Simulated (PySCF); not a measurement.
# AtC: the SCF solver's settings

Aim: find out which solver settings change the answer for AtC.

Program: PySCF 2.14.0. Level of theory: each script names its method and basis. These are calculated values, not measurements.

4 further runs of the same task are left out: 2 for a known fault of the program, 2 that didn't finish.

## 1. Starting geometry

AtC: 2 atoms, charge 0, spin multiplicity 2.

Bond lengths: At1–C2 1.921 Å.

## 2. Base script

Input file input.py:

```python
from pyscf import gto, scf, mp

mol = gto.M(
    atom='At 0 0 0; C 0 0 1.921',
    basis='sbkjc',
    ecp={'At': 'sbkjc', 'C': 'sbkjc'},
    charge=0,
    spin=1,
    verbose=4,
)
mf = scf.UHF(mol)
mf.kernel()
mp.MP2(mf).kernel()
mf.dip_moment()
print('orbital energies (hartree):', [e[max(0, n-3):n+3].round(4) for e, n in zip(mf.mo_energy, mol.nelec)])
```

Started as:

```sh
$ OMP_NUM_THREADS=1 python input.py
```

The log of this run is left out.

It gives: E(SCF) = -16.188799 Eh, 11 cycles, E(MP2) − E(SCF) = -0.07093 Eh, ⟨S²⟩ = 0.761, μ = 2.24 D (of the SCF density).

The bond length is a typed value, not an optimised one.

## 3. Smearing width 0.05 hartree

Edit 1 changes smearing width: none → 0.05 hartree; step after the SCF: mp2 → none.

Changes to input.py since step 2:

```diff
@@ -1,2 +1,2 @@
-from pyscf import gto, scf, mp
+from pyscf import gto, scf
 
@@ -11,4 +11,4 @@
 mf = scf.UHF(mol)
+mf = scf.addons.smearing_(mf, sigma=0.05, method='fermi')
 mf.kernel()
-mp.MP2(mf).kernel()
 mf.dip_moment()
```

Started as:

```sh
$ OMP_NUM_THREADS=1 python input.py
```

Log:

```text
PySCF version 2.14.0

[INPUT] verbose = 4
[INPUT] num. atoms = 2
[INPUT] num. electrons = 11
[INPUT] charge = 0
[INPUT] spin (= nelec alpha-beta = 2S) = 1
[INPUT] symmetry False subgroup None
[INPUT] Mole.unit = angstrom
[INPUT] Symbol           X                Y                Z      unit          X                Y                Z       unit  Magmom
[INPUT]  1 At     0.000000000000   0.000000000000   0.000000000000 AA    0.000000000000   0.000000000000   0.000000000000 Bohr   0.0
[INPUT]  2 C      0.000000000000   0.000000000000   1.921000000000 AA    0.000000000000   0.000000000000   3.630163885289 Bohr   0.0

nuclear repulsion = 7.71315039342009
number of shells = 8
number of NR pGTOs = 36
number of NR cGTOs = 16
basis = sbkjc
ecp = {'At': 'sbkjc', 'C': 'sbkjc'}

******** <class 'pyscf.scf.smearing.SmearingUHF'> ********
method = SmearingUHF
initial guess = minao
damping factor = 0
level_shift factor = 0
DIIS = <class 'pyscf.scf.diis.CDIIS'>
diis_start_cycle = 1
diis_space = 8
diis_damp = 0
SCF conv_tol = 1e-09
SCF conv_tol_grad = None
SCF max_cycles = 50
direct_scf = True
direct_scf_tol = 1e-13
number electrons alpha = 6  beta = 5
Set gradient conv threshold to 3.16228e-05
init E= -15.6583494177025
    sigma = 0.05  Optimized mu = 0.00439781967874  entropy = 3.12270400732
    Total E(T) = -15.8659247130274  Free energy = -16.0220599133934  E0 = -15.9439923132104
cycle= 1 E= -15.8659247130274  delta_E= -0.208  |g|= 0.479  |ddm|= 1.82
    sigma = 0.05  Optimized mu = -0.231689839336  entropy = 2.65626022347
    Total E(T) = -15.842769810061  Free energy = -15.9755828212343  E0 = -15.9091763156477
cycle= 2 E= -15.842769810061  delta_E= 0.0232  |g|= 0.792  |ddm|= 1.14
    sigma = 0.05  Optimized mu = -0.130946987708  entropy = 2.53655695345
    Total E(T) = -16.0158633144173  Free energy = -16.1426911620897  E0 = -16.0792772382535
cycle= 3 E= -16.0158633144173  delta_E= -0.173  |g|= 0.048  |ddm|= 0.498
    sigma = 0.05  Optimized mu = -0.104395573231  entropy = 2.54382138915
    Total E(T) = -16.0166825877528  Free energy = -16.1438736572101  E0 = -16.0802781224815
cycle= 4 E= -16.0166825877528  delta_E= -0.000819  |g|= 0.0134  |ddm|= 0.07
    sigma = 0.05  Optimized mu = -0.106050603011  entropy = 2.54385591145
    Total E(T) = -16.0168964362142  Free energy = -16.1440892317866  E0 = -16.0804928340004
cycle= 5 E= -16.0168964362142  delta_E= -0.000214  |g|= 0.00709  |ddm|= 0.0389
    sigma = 0.05  Optimized mu = -0.106775964146  entropy = 2.54501057563
    Total E(T) = -16.01688479144  Free energy = -16.1441353202214  E0 = -16.0805100558307
cycle= 6 E= -16.01688479144  delta_E= 1.16e-05  |g|= 0.000953  |ddm|= 0.0204
    sigma = 0.05  Optimized mu = -0.106543204164  entropy = 2.54517666243
    Total E(T) = -16.0168790263708  Free energy = -16.1441378594926  E0 = -16.0805084429317
cycle= 7 E= -16.0168790263708  delta_E= 5.77e-06  |g|= 0.000522  |ddm|= 0.00531
    sigma = 0.05  Optimized mu = -0.106636923924  entropy = 2.54513138942
    Total E(T) = -16.0168813822272  Free energy = -16.1441379516982  E0 = -16.0805096669627
cycle= 8 E= -16.0168813822272  delta_E= -2.36e-06  |g|= 1.73e-05  |ddm|= 0.000724
    sigma = 0.05  Optimized mu = -0.106641119589  entropy = 2.54512989919
    Total E(T) = -16.0168814569493  Free energy = -16.1441379519086  E0 = -16.0805097044289
cycle= 9 E= -16.0168814569493  delta_E= -7.47e-08  |g|= 2.78e-06  |ddm|= 5.8e-05
    sigma = 0.05  Optimized mu = -0.106641358636  entropy = 2.54512987514
    Total E(T) = -16.016881458157  Free energy = -16.1441379519138  E0 = -16.0805097050354
cycle= 10 E= -16.016881458157  delta_E= -1.21e-09  |g|= 1.48e-07  |ddm|= 6.16e-06
    sigma = 0.05  Optimized mu = -0.106641361455  entropy = 2.54512987006
    Total E(T) = -16.0168814584107  Free energy = -16.1441379519138  E0 = -16.0805097051623
cycle= 11 E= -16.0168814584107  delta_E= -2.54e-10  |g|= 3.3e-08  |ddm|= 7.6e-07
    sigma = 0.05  Optimized mu = -0.106641370769  entropy = 2.54512985055
    Total E(T) = -16.0168814593863  Free energy = -16.1441379519138  E0 = -16.08050970565
Extra cycle  E= -16.0168814593863  delta_E= -9.76e-10  |g|= 3.27e-08  |ddm|= 5.78e-08
converged SCF energy = -16.0168814593863  <S^2> = -1.7763568e-14  2S+1 = 1
Dipole moment(X, Y, Z, Debye):  0.00000,  0.00000, -3.10591
orbital energies (hartree): [array([-0.4356, -0.418 , -0.0488, -0.0488,  0.0809,  0.2146]), array([-0.4356, -0.4356, -0.418 , -0.0488, -0.0488,  0.0809])]
```

It took 0.82 s on 1 thread of Arm Neoverse V1, shared host; peak memory 0.14 GiB.

Outcome: E(SCF) = -16.016881 Eh, 11 cycles, ⟨S²⟩ = 0.000, μ = 3.11 D.

Smearing with one chemical potential does not keep the typed spin. The energy is that at the smeared occupations, without the entropy term. Smearing with one chemical potential need not keep the typed spin, and ⟨S²⟩ has no meaning at fractional occupations. Both spins end with the same levels: the smearing has lost the typed open shell.

## 4. Level shift 0.1 hartree

Edit 2 changes level shift: none → 0.1 hartree.

Changes to input.py since step 2:

```diff
@@ -11,2 +11,3 @@
 mf = scf.UHF(mol)
+mf.level_shift = 0.1
 mf.kernel()
```

Started as:

```sh
$ OMP_NUM_THREADS=1 python input.py
```

Log:

```text
[... 20 set-up lines left out, the same as in an earlier log ...]
******** <class 'pyscf.scf.uhf.UHF'> ********
method = UHF
[... 2 set-up lines left out, the same as in an earlier log ...]
level_shift factor = 0.1
[... 11 set-up lines left out, the same as in an earlier log ...]
init E= -15.6583494177025

[... the frontier-level lines of each cycle are left out ...]

cycle= 1 E= -16.0685590544384  delta_E= -0.41  |g|= 0.33  |ddm|= 1.83
cycle= 2 E= -16.1617411460861  delta_E= -0.0932  |g|= 0.176  |ddm|= 0.822
cycle= 3 E= -16.1848869916705  delta_E= -0.0231  |g|= 0.0414  |ddm|= 0.203
cycle= 4 E= -16.1881562197834  delta_E= -0.00327  |g|= 0.0137  |ddm|= 0.13
cycle= 5 E= -16.1886999680183  delta_E= -0.000544  |g|= 0.00465  |ddm|= 0.0633
cycle= 6 E= -16.1887740799421  delta_E= -7.41e-05  |g|= 0.00208  |ddm|= 0.021
cycle= 7 E= -16.1887941496414  delta_E= -2.01e-05  |g|= 0.00084  |ddm|= 0.0122
cycle= 8 E= -16.188798152357  delta_E= -4e-06  |g|= 0.000349  |ddm|= 0.00673
cycle= 9 E= -16.1887988998074  delta_E= -7.47e-07  |g|= 0.000116  |ddm|= 0.00335
cycle= 10 E= -16.1887989811795  delta_E= -8.14e-08  |g|= 4.5e-05  |ddm|= 0.00105
cycle= 11 E= -16.1887989917371  delta_E= -1.06e-08  |g|= 2.17e-05  |ddm|= 0.000302
cycle= 12 E= -16.1887989942101  delta_E= -2.47e-09  |g|= 8.91e-06  |ddm|= 0.000116
cycle= 13 E= -16.1887989946728  delta_E= -4.63e-10  |g|= 2.6e-06  |ddm|= 6.3e-05
Extra cycle  E= -16.1887989946948  delta_E= -2.21e-11  |g|= 1.76e-06  |ddm|= 9.75e-06
converged SCF energy = -16.1887989946948  <S^2> = 0.76111994  2S+1 = 2.0110892

******** <class 'pyscf.mp.ump2.UMP2'> ********
nocc = (np.int64(6), np.int64(5)), nmo = (16, 16)
E(UMP2) = -16.2597275532991  E_corr = -0.0709285586042155
E(SCS-UMP2) = -16.2595767467591  E_corr = -0.0707777520642584
E_corr(same-spin) = -0.0165421364547694
E_corr(oppo-spin) = -0.0543864221494461
Dipole moment(X, Y, Z, Debye):  0.00000,  0.00000, -2.24043
orbital energies (hartree): [array([-0.4246, -0.417 , -0.3332,  0.023 ,  0.0865,  0.221 ]), array([-0.4169, -0.4039, -0.385 ,  0.0546,  0.0978,  0.098 ])]
```

It took 0.94 s on 1 thread of Arm Neoverse V1, shared host.

Result: E(SCF) = -16.188799 Eh (no change), 13 cycles, E(MP2) − E(SCF) = -0.07093 Eh, ⟨S²⟩ = 0.761, μ = 2.24 D (of the SCF density).

## 5. Damping 0.5

Edit 3 changes damping: none → 0.5.

Changes to input.py since step 2:

```diff
@@ -11,2 +11,4 @@
 mf = scf.UHF(mol)
+mf.damp = 0.5
+mf.diis_start_cycle = 8
 mf.kernel()
```

Started as:

```sh
$ OMP_NUM_THREADS=1 python input.py
```

Log:

```text
[... 23 set-up lines left out, the same as in an earlier log ...]
damping factor = 0.5
[... 2 set-up lines left out, the same as in an earlier log ...]
diis_start_cycle = 8
[... 9 set-up lines left out, the same as in an earlier log ...]
init E= -15.6583494177025

[... the frontier-level lines of each cycle are left out ...]

cycle= 1 E= -16.0659298417877  delta_E= -0.408  |g|= 0.338  |ddm|= 1.87
cycle= 2 E= -16.1735989558698  delta_E= -0.108  |g|= 0.0935  |ddm|= 0.554
cycle= 3 E= -16.1819055182154  delta_E= -0.00831  |g|= 0.0569  |ddm|= 0.128
cycle= 4 E= -16.1851060881101  delta_E= -0.0032  |g|= 0.0397  |ddm|= 0.0719
cycle= 5 E= -16.1867174843607  delta_E= -0.00161  |g|= 0.0287  |ddm|= 0.0496
cycle= 6 E= -16.187588630293  delta_E= -0.000871  |g|= 0.0212  |ddm|= 0.0363
cycle= 7 E= -16.1880788953594  delta_E= -0.00049  |g|= 0.0159  |ddm|= 0.0273
cycle= 8 E= -16.188568238915  delta_E= -0.000489  |g|= 0.00836  |ddm|= 0.0414
cycle= 9 E= -16.188714600342  delta_E= -0.000146  |g|= 0.00473  |ddm|= 0.0225
cycle= 10 E= -16.1887896719592  delta_E= -7.51e-05  |g|= 0.00123  |ddm|= 0.027
cycle= 11 E= -16.1887973616733  delta_E= -7.69e-06  |g|= 0.00051  |ddm|= 0.0087
cycle= 12 E= -16.1887987528187  delta_E= -1.39e-06  |g|= 0.000257  |ddm|= 0.00428
cycle= 13 E= -16.1887989788772  delta_E= -2.26e-07  |g|= 6.67e-05  |ddm|= 0.00208
cycle= 14 E= -16.1887989939733  delta_E= -1.51e-08  |g|= 1.67e-05  |ddm|= 0.00047
cycle= 15 E= -16.1887989946455  delta_E= -6.72e-10  |g|= 4.34e-06  |ddm|= 8.35e-05
Extra cycle  E= -16.1887989946897  delta_E= -4.42e-11  |g|= 2.4e-06  |ddm|= 1.59e-05
converged SCF energy = -16.1887989946897  <S^2> = 0.76112271  2S+1 = 2.011092

******** <class 'pyscf.mp.ump2.UMP2'> ********
nocc = (np.int64(6), np.int64(5)), nmo = (16, 16)
E(UMP2) = -16.2597272722768  E_corr = -0.0709282775871462
E(SCS-UMP2) = -16.2595764738795  E_corr = -0.0707774791898632
E_corr(same-spin) = -0.0165420622092833
E_corr(oppo-spin) = -0.0543862153778629
Dipole moment(X, Y, Z, Debye):  0.00000,  0.00000, -2.24044
orbital energies (hartree): [array([-0.4246, -0.417 , -0.3332,  0.023 ,  0.0865,  0.221 ]), array([-0.4169, -0.4039, -0.385 ,  0.0546,  0.0978,  0.098 ])]
```

Wall time 0.94 s (1 thread of Arm Neoverse V1, shared host).

Result: E(SCF) = -16.188799 Eh (no change), 15 cycles, E(MP2) − E(SCF) = -0.07093 Eh, ⟨S²⟩ = 0.761, μ = 2.24 D (of the SCF density).

The script also starts DIIS later, which adds to the count of cycles.

## 6. Damping 0.95

Edit 4 changes damping: none → 0.95.

Changes to input.py since step 2:

```diff
@@ -11,2 +11,4 @@
 mf = scf.UHF(mol)
+mf.damp = 0.95
+mf.diis_start_cycle = 8
 mf.kernel()
```

Started as:

```sh
$ OMP_NUM_THREADS=1 python input.py
```

Log:

```text
[... 23 set-up lines left out, the same as in an earlier log ...]
damping factor = 0.95
[... 12 set-up lines left out, the same as in an earlier log ...]
init E= -15.6583494177025

[... the frontier-level lines of each cycle are left out ...]

cycle= 1 E= -16.0659298417877  delta_E= -0.408  |g|= 0.338  |ddm|= 1.87
cycle= 2 E= -16.0843352116222  delta_E= -0.0184  |g|= 0.311  |ddm|= 0.0697
cycle= 3 E= -16.0997926689601  delta_E= -0.0155  |g|= 0.287  |ddm|= 0.0614
cycle= 4 E= -16.1127752587398  delta_E= -0.013  |g|= 0.265  |ddm|= 0.0545
cycle= 5 E= -16.1236788717145  delta_E= -0.0109  |g|= 0.244  |ddm|= 0.0487
cycle= 6 E= -16.1328380885669  delta_E= -0.00916  |g|= 0.225  |ddm|= 0.0436
cycle= 7 E= -16.1405361776066  delta_E= -0.0077  |g|= 0.208  |ddm|= 0.0393
cycle= 8 E= -16.1720055574048  delta_E= -0.0315  |g|= 0.134  |ddm|= 0.541
cycle= 9 E= -16.1832990603167  delta_E= -0.0113  |g|= 0.0754  |ddm|= 0.283
cycle= 10 E= -16.1881195464995  delta_E= -0.00482  |g|= 0.0148  |ddm|= 0.133
cycle= 11 E= -16.1887507394586  delta_E= -0.000631  |g|= 0.00314  |ddm|= 0.075
cycle= 12 E= -16.1887858200068  delta_E= -3.51e-05  |g|= 0.00149  |ddm|= 0.0151
cycle= 13 E= -16.188795287855  delta_E= -9.47e-06  |g|= 0.000768  |ddm|= 0.0083
cycle= 14 E= -16.1887987603653  delta_E= -3.47e-06  |g|= 0.000213  |ddm|= 0.00775
cycle= 15 E= -16.1887989836617  delta_E= -2.23e-07  |g|= 5.53e-05  |ddm|= 0.00215
cycle= 16 E= -16.1887989942814  delta_E= -1.06e-08  |g|= 1.13e-05  |ddm|= 0.000386
cycle= 17 E= -16.188798994689  delta_E= -4.08e-10  |g|= 2.3e-06  |ddm|= 7.15e-05
Extra cycle  E= -16.1887989947036  delta_E= -1.46e-11  |g|= 1.39e-06  |ddm|= 6.19e-06
converged SCF energy = -16.1887989947036  <S^2> = 0.76112222  2S+1 = 2.0110915

******** <class 'pyscf.mp.ump2.UMP2'> ********
nocc = (np.int64(6), np.int64(5)), nmo = (16, 16)
E(UMP2) = -16.2597276610015  E_corr = -0.0709286662978868
E(SCS-UMP2) = -16.2595768272925  E_corr = -0.0707778325888814
E_corr(same-spin) = -0.0165421926560571
E_corr(oppo-spin) = -0.0543864736418297
Dipole moment(X, Y, Z, Debye):  0.00000,  0.00000, -2.24043
orbital energies (hartree): [array([-0.4246, -0.417 , -0.3332,  0.023 ,  0.0865,  0.221 ]), array([-0.4169, -0.4039, -0.385 ,  0.0546,  0.0978,  0.098 ])]
```

Wall time 0.97 s (1 thread of Arm Neoverse V1, shared host).

This run: E(SCF) = -16.188799 Eh (no change), 17 cycles, E(MP2) − E(SCF) = -0.07093 Eh, ⟨S²⟩ = 0.761, μ = 2.24 D (of the SCF density).

The script also starts DIIS later, which adds to the count of cycles.

## 7. Comparison

```csv
run,E(SCF) (hartree),from base (eV),cycles,"gap, α spin (eV)",SCF dipole (D),after the SCF
base,-16.188799,0,11,9.69,2.24,MP2 correlation -1.930 eV
smearing width 0.05 hartree,-16.016881,not comparable,11,n/a,3.11,n/a
level shift 0.1 hartree,-16.188799,0.0000,13,9.69,2.24,MP2 correlation -1.930 eV
damping 0.5,-16.188799,0.0000,15,9.69,2.24,MP2 correlation -1.930 eV
damping 0.95,-16.188799,0.0000,17,9.69,2.24,MP2 correlation -1.930 eV
```

Wall time on 1 thread of Arm Neoverse V1, shared host, start-up included: base 0.94 s; smearing width 0.05 hartree 0.82 s; level shift 0.1 hartree 0.94 s; damping 0.5 0.94 s; damping 0.95 0.97 s.

Distance from each run's final energy (log10 hartree) by cycle:

```csv
run,cycle 1,cycle 2,cycle 3,cycle 5,cycle 8,cycle 12
base,-0.9,-1.2,-2.4,-4.2,-6.9,done
smearing width 0.05 hartree,-0.8,-0.8,-3.0,-4.8,-7.1,done
level shift 0.1 hartree,-0.9,-1.6,-2.4,-4.0,-6.1,-9.3
damping 0.5,-0.9,-1.8,-2.2,-2.7,-3.6,-6.6
damping 0.95,-0.9,-1.0,-1.1,-1.2,-1.8,-4.9
```

What this shows: With level shift 0.1 hartree or damping 0.5 or damping 0.95 the SCF ends at the base energy. The base needs 11 cycles and the run with damping 0.95 needs 17.
